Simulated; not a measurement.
# GaBiSe4: what a guessed cell relaxes into

The task: take a trial cell of GaBiSe4 to zero force and stress.

Method: DFT PBE, scalar-relativistic, plane waves, PAW.

### 1 The starting structure

It takes space group F-43m (No. 216, cubic). Conventional cell: a = 8.897 Å, b = 8.897 Å, c = 8.897 Å, α = 90.00°, β = 90.00°, γ = 90.00°. Around Ga (site symmetry -43m) lie 12 Se at 3.69 Å and 4 Bi at 3.85 Å. Bi (site symmetry -43m) has 12 Se at 3.69 Å and 4 Ga at 3.85 Å as nearest neighbours. Se (site symmetry 3m) is surrounded by 6 Se at 3.14 to 3.15 Å and 3 Bi at 3.69 Å and 3 Ga at 3.69 Å.

As a file:

```cif
data_structure
_symmetry_space_group_name_H-M 'P 1'
_symmetry_Int_Tables_number 1
_cell_length_a 6.2908
_cell_length_b 6.2908
_cell_length_c 6.2908
_cell_angle_alpha 60.000
_cell_angle_beta 60.000
_cell_angle_gamma 60.000
_cell_volume 176.04
loop_
_atom_site_label
_atom_site_type_symbol
_atom_site_fract_x
_atom_site_fract_y
_atom_site_fract_z
_atom_site_occupancy
Ga1 Ga 0.00000 0.00000 0.00000 1
Bi1 Bi 0.75000 0.75000 0.75000 1
Se1 Se 0.87484 0.37505 0.37505 1
Se2 Se 0.37505 0.37505 0.37505 1
Se3 Se 0.37505 0.87484 0.37505 1
Se4 Se 0.37505 0.37505 0.87484 1
```

A structure generator made this guess: species swapped into a database cell of LaErAl4 (F-43m, No. 216), with Ga on the La sites, Bi on the Er sites and Se on the Al sites. Its size is a rough estimate.

### 2 A first look at the guess

input.yaml

```yaml
crystal:
  lattice:
    - [0.0, 4.44829046, 4.44829046]
    - [4.44829046, 0.0, 4.44829046]
    - [4.44829046, 4.44829046, 0.0]
  atoms:
    - { symbol: Ga, position: [0.0, 0.0, 0.0] }
    - { symbol: Bi, position: [0.75, 0.75, 0.75] }
    - { symbol: Se, position: [0.87483701, 0.37505433, 0.37505433] }
    - { symbol: Se, position: [0.37505433, 0.37505433, 0.37505433] }
    - { symbol: Se, position: [0.37505433, 0.87483701, 0.37505433] }
    - { symbol: Se, position: [0.37505433, 0.37505433, 0.87483701] }
basis:
  ecutwfc: 420
kpoints:
  mp_grid: { grid: [4, 4, 4] }
hamiltonian:
  xc: pbe
scf:
  occupations: { method: gaussian, width: 0.1 }
  lower_state_search: "off"
output:
  forces: true
  stress: true
  eigenvalues: true
```

The run is started by

```
> dft run input.yaml --threads 1 --pin off --max-ram 2560MiB --backend cpu --events-out ev --progress --plain --runs-dir out
```

The program printed, shortened:

```text
Warning: RAYON_NUM_THREADS=1 ignored (pool sized by the plan → 1); use --threads N
[...]
Pseudopotentials: kind: paw
Pseudopotential: Ga, paw, valence charge 13, recommended cutoff 420 eV (normal), Ga.paw
Pseudopotential: Bi, paw, valence charge 15, recommended cutoff 420 eV (normal), Bi.paw
Pseudopotential: Se, paw, valence charge 16, recommended cutoff 420 eV (normal), Se.paw
Functional definition: PBE
[...]
Crystal: 6 atoms, lattice volume = 176.039 Å³
Basis set: ecut = 420 eV, 3479 PW (Γ), exchange–correlation on 90×90×90 points (8 copies of the dense FFT grid, shifted against one another)
Bands: 56, of which v1, the nominal top of the filled ones, is band 46 counted from 1 (45 counted from 0)
[...]
SCF converged after 9 iterations
Free energy (F): -38052.320547 eV
[...]
E sigma→0 (E₀):  -38052.294227 eV
Entropy (-TS):   -0.052641 eV (-8.773 meV/atom)
Fermi energy:    7.127663 eV
[...]
--- Forces (eV/Å), atoms counted from 1 ---
  atom   1  Ga     0.00000000    -0.00000000     0.00000000
  atom   2  Bi    -0.00000000     0.00000000    -0.00000000
  atom   3  Se    -0.04741391     0.04741391     0.04741391
  atom   4  Se    -0.04741391    -0.04741391    -0.04741391
  atom   5  Se     0.04741391    -0.04741391     0.04741391
  atom   6  Se     0.04741391     0.04741391    -0.04741391
[...]
--- Stress (GPa, compression-positive) ---
       -5.784737       0.000000       0.000000
       -0.000000      -5.784737      -0.000000
        0.000000      -0.000000      -5.784737
  P = ⅓ Tr σ = -5.7847 GPa (-57.847 kbar)
--- Band table (eV; the first three rows and the last of 8) ---
[...]
```

Wall time 9.1 s (1 thread of AMD EPYC (Zen 3), shared host); peak memory 0.45 GiB.

Read-out: pressure -5.8 GPa, largest force 0.08 eV/Å, gap on this mesh none (metal). A guess like this is first relaxed loosely on the coarse mesh.

(Part 1 of 4 ends here.)
